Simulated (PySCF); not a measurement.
# CHO···Li+···CH3S: magnetic exchange

Computed with PySCF 2.14.0 and routines of our own; the level stands in each step. Atoms count from 0.

## Step 1: The starting structure

9 atoms, charge 1, high-spin multiplicity 3; geometry from: GFN2-xTB fragments, placed rigidly.

The system (radical pair across a spacer): CHO···Li+···CH3S. The radical centres are 5.03 Å apart, face to face; the spin sites are atoms 0, 1, 2 (1 unpaired) and atoms 3, 4, 5, 6, 7 (1 unpaired).

## Step 2: Magnetic exchange: CASSCF and SC-NEVPT2/def2-SVP (2,2)

Job settings and geometry (Å):

```
{"job": {"kind": "cas", "basis": "def2-SVP", "active": "magnetic", "zfs": true}, "charge": 1, "high_spin_multiplicity": 3, "spin_sites": [[[0, 1, 2], 1], [[3, 4, 5, 6, 7], 1]]}
C     -0.903000    -0.112100    -3.052700
O     -1.973600     0.384300    -3.052700
H      0.068300     0.400700    -3.052700
S     -0.903000    -0.112100     1.972800
C      0.889200    -0.112100     1.973000
H      1.241600    -0.859200     2.679600
H      1.241700     0.873500     2.266500
H      1.241800    -0.350700     0.972800
Li    -0.903000    -0.112100    -0.706700
```

Level: CASSCF and SC-NEVPT2/def2-SVP spin states, gas phase.

Launch:

```
$ OMP_NUM_THREADS=1 python exch_run.py task.json out
```

The driver reads the jobs from task.json and runs them one after another.

**Question.** How long does this first job take on 1 thread of Arm Neoverse N1, shared host?

About 4.7 s.
